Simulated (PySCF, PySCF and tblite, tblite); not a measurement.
# C5H10O2Si: a path driven as rotation about a bond, and NMR exchange, part 2 of 2

PySCF and tblite. Atoms count from 0. The steps go on from the part before.

## 7. Shieldings, saddle of leg 1: BHandHLYP/pcSseg-1

What the job is given:

```
{"job": {"kind": "nmr", "xc": "BHandHLYP", "basis": "pcSseg-1", "pop": false}, "charge": 0, "multiplicity": 1}
C      2.745897     0.105442     0.869905
C      2.117317    -0.125359    -0.483476
O      2.627280    -0.804188    -1.337385
C      0.833389     0.606074    -0.680295
C     -0.365133     0.151142    -0.324326
C     -0.594724    -1.181317     0.317561
O     -1.451343     0.923527    -0.539488
Si    -3.059265     0.712771    -0.434807
H      3.004476     1.158815     0.961051
H      2.031527    -0.130204     1.655005
H      3.642658    -0.498698     0.981330
H      0.919402     1.564003    -1.172781
H     -1.008152    -1.047189     1.316902
H     -1.316571    -1.746416    -0.270163
H      0.331498    -1.744659     0.378007
H     -3.491763     2.049183    -0.805537
H     -3.454889     0.337570     0.925962
H     -3.511605    -0.330497    -1.357466
```

Log:

```text
coarse grid: 15432 points
cycle   1  E = -635.9973428806  dE =  1.320e+00  |g| = 9.556e-01  |ddm| = 3.766e+00
cycle   2  E = -635.8521327391  dE =  1.452e-01  |g| = 1.355e+00  |ddm| = 1.906e+00
cycle   3  E = -636.1769720909  dE = -3.248e-01  |g| = 1.428e-01  |ddm| = 1.295e+00
cycle   4  E = -636.1806140957  dE = -3.642e-03  |g| = 6.920e-02  |ddm| = 1.462e-01
cycle   5  E = -636.1815567850  dE = -9.427e-04  |g| = 1.468e-02  |ddm| = 6.603e-02
cycle   6  E = -636.1816052336  dE = -4.845e-05  |g| = 3.768e-03  |ddm| = 1.425e-02
cycle   7  E = -636.1816091787  dE = -3.945e-06  |g| = 1.043e-03  |ddm| = 6.185e-03
final grid: 144104 points
cycle   8  E = -636.2346967901  dE = -1.843e-05  |g| = 3.743e-03  |ddm| = 1.532e-02
cycle   9  E = -636.2346961035  dE =  6.866e-07  |g| = 4.394e-03  |ddm| = 5.455e-03
cycle  10  E = -636.2346998692  dE = -3.766e-06  |g| = 7.299e-04  |ddm| = 3.489e-03
cycle  11  E = -636.2346999686  dE = -9.940e-08  |g| = 1.626e-04  |ddm| = 5.524e-04
cycle  12  E = -636.2346999739  dE = -5.283e-09  |g| = 6.911e-05  |ddm| = 2.402e-04
cycle  13  E = -636.2346999748  dE = -9.404e-10  |g| = 1.991e-05  |ddm| = 6.497e-05
converged SCF energy = -636.2346999748

GIAO shielding tensors (ppm)
atom      isotropic    diamagn.    paramagn.     s11        s22        s33       span
  0 C      150.408     251.425    -101.016    127.355    134.494    189.376     62.020
  1 C      -24.074     248.470    -272.544   -120.305    -55.687    103.770    224.076
  2 O     -380.419     398.766    -779.185  -1019.448   -462.861    341.051   1360.499
  3 C       67.047     261.716    -194.669    -24.707     99.601    126.248    150.955
  4 C       28.347     255.368    -227.021    -84.591     58.162    111.469    196.060
  5 C      168.949     251.383     -82.434    159.386    162.221    185.239     25.853
  6 O      246.058     401.076    -155.018    149.888    274.698    313.588    163.700
  7 Si     403.531     878.740    -475.209    369.644    377.025    463.923     94.279
  8 H       29.467      29.063       0.404     26.546     28.928     32.927      6.380
  9 H       29.647      31.823      -2.176     26.717     30.520     31.703      4.985
 10 H       29.797      28.188       1.608     26.513     27.654     35.223      8.711
 11 H       26.329      33.851      -7.522     23.989     25.664     29.335      5.346
 12 H       29.973      31.944      -1.971     26.712     28.067     35.141      8.428
 13 H       30.093      31.308      -1.215     26.183     28.648     35.448      9.265
 14 H       29.956      32.516      -2.560     25.455     29.905     34.509      9.055
 15 H       27.272      29.300      -2.028     23.562     25.755     32.501      8.939
 16 H       27.165      29.660      -2.494     23.883     26.004     31.609      7.726
 17 H       27.167      29.401      -2.234     23.994     25.558     31.949      7.955
```

Wall time 19 s (1 thread of Intel Xeon 6975P-C, shared host); peak memory 0.81 GiB.

This run: HOMO -7.90 eV, LUMO 0.81 eV; dipole 3.50 D.

## 8. Shieldings, end: BHandHLYP/pcSseg-1

What the job is given:

```
{"job": {"kind": "nmr", "xc": "BHandHLYP", "basis": "pcSseg-1", "pop": false}, "charge": 0, "multiplicity": 1}
C      2.578730    -0.305520     0.673832
C      2.210518     0.438004    -0.591393
O      3.076406     0.827375    -1.349016
C      0.807160     0.739062    -0.872332
C     -0.337137     0.204282    -0.409182
C     -0.489298    -0.956557     0.520628
O     -1.475727     0.766001    -0.844335
Si    -3.078148     0.533755    -0.668973
H      3.613127    -0.074291     0.918712
H      1.932272    -0.033070     1.501505
H      2.512421    -1.378256     0.500571
H      0.693672     1.528035    -1.606291
H     -0.625608    -0.599378     1.541718
H     -1.378105    -1.520080     0.243506
H      0.371419    -1.613320     0.486725
H     -3.569988     1.686033    -1.401795
H     -3.445906     0.536614     0.748907
H     -3.472247    -0.748971    -1.257293
```

Log:

```text
coarse grid: 15432 points
cycle   1  E = -635.9887436169  dE =  1.341e+00  |g| = 9.763e-01  |ddm| = 3.802e+00
cycle   2  E = -635.7990297346  dE =  1.897e-01  |g| = 1.438e+00  |ddm| = 2.539e+00
cycle   3  E = -636.1807208074  dE = -3.817e-01  |g| = 1.572e-01  |ddm| = 1.832e+00
cycle   4  E = -636.1850728795  dE = -4.352e-03  |g| = 7.840e-02  |ddm| = 1.745e-01
cycle   5  E = -636.1861834438  dE = -1.111e-03  |g| = 1.664e-02  |ddm| = 8.118e-02
cycle   6  E = -636.1862477500  dE = -6.431e-05  |g| = 5.337e-03  |ddm| = 1.853e-02
cycle   7  E = -636.1862553926  dE = -7.643e-06  |g| = 1.905e-03  |ddm| = 1.066e-02
final grid: 144104 points
cycle   8  E = -636.2397240640  dE = -2.049e-05  |g| = 4.369e-03  |ddm| = 1.979e-02
cycle   9  E = -636.2397221899  dE =  1.874e-06  |g| = 5.517e-03  |ddm| = 6.906e-03
cycle  10  E = -636.2397281028  dE = -5.913e-06  |g| = 6.978e-04  |ddm| = 4.630e-03
cycle  11  E = -636.2397281937  dE = -9.089e-08  |g| = 1.764e-04  |ddm| = 6.006e-04
cycle  12  E = -636.2397281995  dE = -5.879e-09  |g| = 8.426e-05  |ddm| = 3.332e-04
cycle  13  E = -636.2397282013  dE = -1.739e-09  |g| = 2.785e-05  |ddm| = 8.860e-05
cycle  14  E = -636.2397282015  dE = -1.930e-10  |g| = 6.461e-06  |ddm| = 4.647e-05
converged SCF energy = -636.2397282015

GIAO shielding tensors (ppm)
atom      isotropic    diamagn.    paramagn.     s11        s22        s33       span
  0 C      153.875     251.724     -97.849    136.763    144.879    179.983     43.220
  1 C      -15.847     248.303    -264.150   -107.591    -47.439    107.488    215.079
  2 O     -345.380     397.818    -743.199   -939.638   -418.277    321.775   1261.413
  3 C       61.922     255.641    -193.719    -16.888     83.150    119.504    136.393
  4 C       15.532     257.339    -241.807   -104.611     41.704    109.502    214.113
  5 C      165.703     251.783     -86.080    154.377    161.404    181.329     26.952
  6 O      222.821     400.428    -177.607    119.858    251.665    296.939    177.082
  7 Si     403.598     878.638    -475.040    370.710    379.392    460.692     89.983
  8 H       29.570      27.797       1.773     26.068     27.897     34.745      8.677
  9 H       29.797      32.410      -2.613     26.018     31.313     32.059      6.041
 10 H       29.659      30.396      -0.737     26.300     29.936     32.741      6.440
 11 H       25.967      33.569      -7.602     23.029     24.057     30.814      7.785
 12 H       29.486      31.684      -2.198     26.398     27.464     34.597      8.200
 13 H       30.156      31.975      -1.819     25.610     30.100     34.757      9.147
 14 H       29.196      33.046      -3.850     24.359     28.690     34.538     10.179
 15 H       27.187      29.117      -1.930     23.400     25.756     32.405      9.005
 16 H       27.146      29.640      -2.494     23.879     25.955     31.604      7.725
 17 H       27.092      29.404      -2.313     24.035     25.531     31.710      7.675
```

Wall time 19 s (1 thread of Intel Xeon 6975P-C, shared host); peak memory 0.93 GiB.

Key values: HOMO -7.98 eV, LUMO -0.02 eV; dipole 5.43 D.

## 9. The path in numbers

What the job is given:

```
{"job": {"smiles": "CC(=O)C=C(C)O[SiH3]", "charge": 0, "mult": 1, "motion": "rotation", "what": "diene or enone", "atoms": [1, 3], "drives": [{"terms": [["t", [0, 1, 3, 4], 0.25], ["t", [0, 1, 3, 11], 0.25], ["t", [2, 1, 3, 4], 0.25], ["t", [2, 1, 3, 11], 0.25]], "by": 180, "n": 12}], "study": "path", "level": {"kind": "nmr", "xc": "BHandHLYP", "basis": "pcSseg-1"}, "fields": [400, 700, 800], "first": 5, "seed": 948, "kind": "path"}, "charge": 0, "multiplicity": 1}
C      3.208273     0.539865     0.360660
C      1.968563    -0.313919     0.207537
O      2.025557    -1.527483     0.258100
C      0.752921     0.463735     0.001378
C     -0.492967    -0.021938    -0.174026
C     -0.861384    -1.463605    -0.189695
O     -1.483198     0.863199    -0.350830
Si    -3.094078     0.773992    -0.592570
H      3.348843     1.147188    -0.530991
H      3.092529     1.206648     1.212484
H      4.078271    -0.093698     0.510130
H      0.871073     1.538032    -0.012164
H     -1.591216    -1.659099     0.595282
H     -1.324012    -1.708202    -1.145358
H      0.019541    -2.079004    -0.037004
H     -3.390587     2.192975    -0.691954
H     -3.747445     0.118940     0.541420
H     -3.389442     0.028691    -1.817123
```

Log:

```text
stationary points (kcal/mol above the start)
  n  kind          group   xTB      DFT    lowest mode
  0  minimum      Cs       0.00     0.00      34.8
  1  saddle       C1       7.17     9.64     -68.5
  2  minimum      C1       5.73     6.39      31.8

GFN2-xTB energies: T/K, barrier G, reaction G (kcal/mol), k forward, k back (1/s)
 150.00     6.78     5.86        825   1.44e+11
 200.00     6.85     5.88   2.71e+05   3.64e+11
 250.00     6.94     5.91      9e+06   6.54e+11
 298.15     7.02     5.93   8.82e+07   9.73e+11
 350.00     7.13     5.95   5.17e+08   1.34e+12
 400.00     7.23     5.97   1.86e+09    1.7e+12
 500.00     7.46     6.01   1.14e+10   2.42e+12

BHandHLYP/pcSseg-1 + D3(BJ) energies: T/K, barrier G, reaction G (kcal/mol), k forward, k back (1/s)
 150.00     9.25     6.53      0.206   3.39e+08
 200.00     9.33     6.55        537   3.88e+09
 250.00     9.41     6.57    6.2e+04   1.73e+10
 298.15     9.50     6.59   1.36e+06   4.63e+10
 350.00     9.60     6.62   1.48e+07      1e+11
 400.00     9.71     6.64    8.3e+07   1.76e+11
 500.00     9.93     6.68   9.48e+08   3.93e+11
```

Barriers by level (kcal/mol; entropies in cal/(mol K)). Zero-point and thermal terms come from xTB in every row. ΔG‡ leaves symmetry out; the rate counts equivalent paths (a factor of 2); effective ΔG‡, where given, is the barrier that would give that rate by Eyring's equation alone:

| level | ΔE‡ | with zero-point | ΔH‡ | ΔS‡ | ΔG‡ (298 K) | ΔE of reaction | k at 298 K (1/s) | effective ΔG‡ |
| --- | --- | --- | --- | --- | --- | --- | --- | --- |
| GFN2-xTB | 7.17 | 6.66 | 6.29 | -2.5 | 7.02 | 5.73 | 8.8e+07 | 6.61 |
| BHandHLYP/pcSseg-1 + D3(BJ) | 9.64 | 9.13 | 8.76 | -2.5 | 9.50 | 6.39 | 1.4e+06 | 9.09 |

Sites that the driver pairs across this motion, and where their lines would merge (no couplings; faster rotations or exchange between molecules can average them sooner):

| nucleus | sites: shielding (ppm) | proton frequency (MHz) | spread (Hz) | coalescence (K) | lines at 298 K |
| --- | --- | --- | --- | --- | --- |
| ¹⁷O | O2: -265.6; O2 (end): -345.4 | 800 | 8654 | not given | – |
| ¹³C | C3: 73.7; C3 (end): 61.9 | 800 | 2372 | not given | – |
| ¹³C | C4: 6.8; C4 (end): 15.5 | 800 | 1760 | not given | – |
| ¹⁷O | O6: 213.0; O6 (end): 222.8 | 800 | 1070 | not given | – |
| ¹³C | C5: 170.4; C5 (end): 165.7 | 800 | 950 | not given | – |
| ¹³C | C1: -18.2; C1 (end): -15.8 | 800 | 473 | not given | – |
| ¹H | H12, H13, H14: 29.12; H12, H13, H14 (end): 29.61 | 800 | 395 | not given | – |
| ¹³C | C0: 152.0; C0 (end): 153.9 | 800 | 386 | not given | – |

A dash: the driver gave no coalescence for this row (it judged the minor form too scarce).

Rows that set an atom against itself at the end compare its shielding in the two forms.

Lines of quadrupolar nuclei are broad, so their coalescence could hardly be seen.

## 10. Summary of results

The summary covers parts 1 to 2.

| quantity | value |
| --- | --- |
| barrier (BHandHLYP/pcSseg-1 + D3(BJ)) | ΔE‡ 9.6, ΔG‡(298 K) 9.5 kcal/mol |
| barrier (GFN2-xTB) | ΔE‡ 7.2 kcal/mol |
| rate at 298 K | 1.4e+06 s⁻¹ |
| end of the path | 6.4 kcal/mol from the start |

What this shows: The barrier is 9.6 kcal/mol at the DFT level (xTB: 7.2); with thermal terms and the count of paths the DFT value gives a rate of 1.4e+06 s⁻¹ at 298 K. An error of 1.4 kcal/mol changes that rate tenfold.
